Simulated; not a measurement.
Write a Python script for the Python package of the program (0.2.0) that makes harmonic frequencies at the relaxed geometry of CH₅FGaNO, SMILES C[O][Ga]([NH2])[F]. Level of theory (for the species named): r2SCAN, def2-SVP basis, multiplicity 1.

```xyz
10

C    -0.0287   -0.7804   -1.3172
O    -1.0703   -1.1635   -0.4449
Ga   -0.9416    0.0420    1.1969
N     0.5027    1.6147    1.4201
F     0.3351   -1.0982    2.1592
H    -0.2479    0.3449   -1.5918
H     0.9447   -0.8413   -0.8466
H    -0.0755   -1.3362   -2.2563
H    -0.4931    1.6375    0.9826
H     1.1576    1.5293    0.7009
```

`ch5fgano_freq.py`:
```python
# -*- coding: utf-8 -*-
"""Vibrations and zero-point energy of CH5FGaNO."""

import argparse
import itertools
import warnings

import dft as az
from ase import Atoms
from ase.data import atomic_numbers, covalent_radii
from ase.thermochemistry import IdealGasThermo
import numpy as np

parser = argparse.ArgumentParser(description="Vibrations and zero-point energy of CH5FGaNO.")
parser.add_argument("--basis-set", required=True, help="Gaussian basis set")
parser.add_argument("--xc", required=True, help="exchange-correlation functional")
args = parser.parse_args()


def main():
    warnings.simplefilter("ignore", az.DeckWarning)

    geometry_ang = [
        ("C", [-0.0287, -0.7804, -1.3172]),
        ("O", [-1.0703, -1.1635, -0.4449]),
        ("Ga", [-0.9416, 0.042, 1.1969]),
        ("N", [0.5027, 1.6147, 1.4201]),
        ("F", [0.3351, -1.0982, 2.1592]),
        ("H", [-0.2479, 0.3449, -1.5918]),
        ("H", [0.9447, -0.8413, -0.8466]),
        ("H", [-0.0755, -1.3362, -2.2563]),
        ("H", [-0.4931, 1.6375, 0.9826]),
        ("H", [1.1576, 1.5293, 0.7009]),
    ]
    system = az.Crystal.molecule()
    for symbol, xyz in geometry_ang:
        system = system.atom(symbol, xyz)

    base = system.calculation().basis(gaussian=args.basis_set).functional(args.xc)
    symbols = [site.symbol for site in system.cartesian_sites]
    start = np.array([site.position_ang for site in system.cartesian_sites], dtype=float)
    summary = base.relax(force_tolerance=0.003, max_steps=100).run(threads=1, pin="off").report
    end = np.array(summary["positions_ang"])

    # pairs closer than 1.2 times the sum of covalent radii, before or after
    radius = [covalent_radii[atomic_numbers[s]] for s in symbols]
    span = lambda where, i, j: np.linalg.norm(where[i] - where[j])
    bonded = [(i, j) for i, j in itertools.combinations(range(len(symbols)), 2) if min(span(start, i, j), span(end, i, j)) < 1.2 * (radius[i] + radius[j])]
    print("pair        before    after (A)")
    for i, j in bonded:
        print(f"{symbols[i]}{i}-{symbols[j]}{j}".ljust(10), f"{span(start, i, j):8.4f} {span(end, i, j):8.4f}")

    # frequencies need a stationary point, so they are taken at the relaxed geometry
    minimum = az.Crystal.molecule()
    for symbol, place in zip(symbols, end):
        minimum = minimum.atom(symbol, place.tolist())
    vibrating = (
        minimum.calculation()
        .basis(gaussian=args.basis_set)  # the orbital basis, by name
        .functional(args.xc)
        .phonons(temperatures=(200, 600, 100))
    )
    vib = vibrating.run(threads=1, pin="off").report["vibrations"]
    sums = vib["harmonic_sums"]
    modes = [m["omega_inv_cm"] for m in sums["modes_at_gamma"] if m["rigid_motion"] == "no"]
    for number, w in enumerate(modes, start=1):
        print(f"mode {number:2d} {w:9.1f} 1/cm {w / 8065.544 * 1000:8.2f} meV")
    print("imaginary modes:", sum(w < 0 for w in modes), " zero-point energy:", round(sums["zero_point_energy_ev"], 4), "eV")
    # rigid rotor and ideal gas, symmetry number taken as one
    gas = IdealGasThermo(vib_energies=[w / 8065.544 for w in modes if w > 0], geometry="linear" if len(modes) == 3 * len(symbols) - 5 else "nonlinear",
                         atoms=Atoms(symbols, positions=end), symmetrynumber=1, spin=0.0)
    print(f"H(298 K) - E = {gas.get_enthalpy(298.15, verbose=False):.4f} eV")
    print(f"S(298 K, 1 bar) = {96485.33 * gas.get_entropy(298.15, 1e5, verbose=False):.1f} J/(mol K) with symmetry number 1")


if __name__ == "__main__":
    main()
```

Output of `python ch5fgano_freq.py --basis-set def2-SVP --xc r2scan`:
```text
pair        before    after (A)
C0-O1        1.4116   1.4081
C0-H5        1.1789   1.1084
C0-H6        1.0829   1.1075
C0-H7        1.0923   1.1034
O1-Ga2       2.0409   1.7726
Ga2-N3       2.1469   1.8002
Ga2-F4       1.9637   1.7455
Ga2-H8       1.6711   2.4917
N3-H8        1.0879   1.0138
N3-H9        0.9764   1.0146
mode  1      43.1 1/cm     5.34 meV
mode  2      86.0 1/cm    10.66 meV
mode  3      99.4 1/cm    12.33 meV
mode  4     171.1 1/cm    21.22 meV
mode  5     181.7 1/cm    22.53 meV
mode  6     250.0 1/cm    30.99 meV
mode  7     258.9 1/cm    32.10 meV
mode  8     337.1 1/cm    41.80 meV
mode  9     617.0 1/cm    76.50 meV
mode 10     711.0 1/cm    88.16 meV
mode 11     745.9 1/cm    92.48 meV
mode 12     751.9 1/cm    93.22 meV
mode 13    1123.9 1/cm   139.35 meV
mode 14    1171.3 1/cm   145.22 meV
mode 15    1195.4 1/cm   148.21 meV
mode 16    1467.7 1/cm   181.97 meV
mode 17    1473.6 1/cm   182.70 meV
mode 18    1477.7 1/cm   183.21 meV
mode 19    1514.0 1/cm   187.71 meV
mode 20    2964.0 1/cm   367.48 meV
mode 21    3037.9 1/cm   376.66 meV
mode 22    3086.1 1/cm   382.62 meV
mode 23    3590.0 1/cm   445.10 meV
mode 24    3701.5 1/cm   458.93 meV
imaginary modes: 0  zero-point energy: 1.8633 eV
H(298 K) - E = 2.1132 eV
S(298 K, 1 bar) = 379.3 J/(mol K) with symmetry number 1
```

The frequencies are harmonic and unscaled, in a modest basis. The entropy takes a symmetry number of 1; a symmetric molecule's is lower by R ln(sigma). Hardware and time: 2.8 min on 1 thread of AMD EPYC 9B45 (Zen 5), on a shared host, peak memory 0.31 GiB.
